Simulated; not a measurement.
Predict the output of the script below (Python API).

The script, `methods.py`:
```python
import argparse
import logging
import sys

import dft

logging.basicConfig(stream=sys.stdout, format='[%(levelname)s] %(message)s')
log = logging.getLogger('run')
log.setLevel(logging.INFO)

parser = argparse.ArgumentParser(description='C2H7FGe at several levels of theory.')
parser.add_argument('--basis-set', default='def2-SVP', help='basis')
args = parser.parse_args()

molecule = (
    dft.Crystal.molecule()
    .atom('C', (0.0942, 1.5365, -0.3218))
    .atom('Ge', (0.2385, -0.3247, -0.6791))
    .atom('C', (-0.3627, -1.3218, 0.873))
    .atom('F', (0.5306, -0.9658, 1.9649))
    .atom('H', (-1.0153, 1.8013, -0.1301))
    .atom('H', (0.6733, 1.8817, 0.5343))
    .atom('H', (0.3957, 2.1561, -1.2232))
    .atom('H', (-0.5958, -0.7017, -1.8997))
    .atom('H', (1.7321, -0.6243, -0.9394))
    .atom('H', (-0.2248, -2.4085, 0.7114))
    .atom('H', (-1.4006, -1.0859, 1.1304))
)

job = molecule.calculation().basis(gaussian=args.basis_set)

methods = ['mp2', 'ccsd', 'ccsd_t']
batch = dft.Session.batch([job.correlation(m).input() for m in methods])
reports = sorted(batch.plan().execute().molecular_reports, key=lambda each: each['member'])
log.info(f'Hartree-Fock reference {reports[0]["reference_energy_ev"] / 27.211386246:.6f} Ha')
best = reports[-1]['free_energy_ev'] - reports[-1]['reference_energy_ev']
for method, each in zip(methods, reports):
    gained = each['free_energy_ev'] - each['reference_energy_ev']
    log.info(f'{method:8s} total {each["free_energy_ev"] / 27.211386246:.6f} Ha  correlation {gained:9.4f} eV  ({100 * gained / best:.1f} % of the last)')
```

Running `python methods.py` prints:
```text
[INFO] Hartree-Fock reference -2254.187457 Ha
[INFO] mp2      total -2254.897714 Ha  correlation  -19.3271 eV  (92.4 % of the last)
[INFO] ccsd     total -2254.936885 Ha  correlation  -20.3930 eV  (97.5 % of the last)
[INFO] ccsd_t   total -2254.955844 Ha  correlation  -20.9089 eV  (100.0 % of the last)
```

Total energies depend on the basis set; only differences at equal settings carry meaning. The geometry is a force-field or estimated start, not a minimum of this method, and the basis set is short of its limit. A lower total doesn't mark the better method: functionals have no common bound, and MP2 and coupled cluster aren't variational. Inner cores stay frozen; a filled d shell under the valence of the heavier atoms is correlated with it.

(A comment or docstring line of the script was reworded after the run, the code is as it ran; lines on the test bed's own set-up are left out of the output.)

Timing: the run behind this (11 atoms in its input) took 34 s on one thread of Arm Neoverse V2. The host was shared with other jobs. The program was a development build.
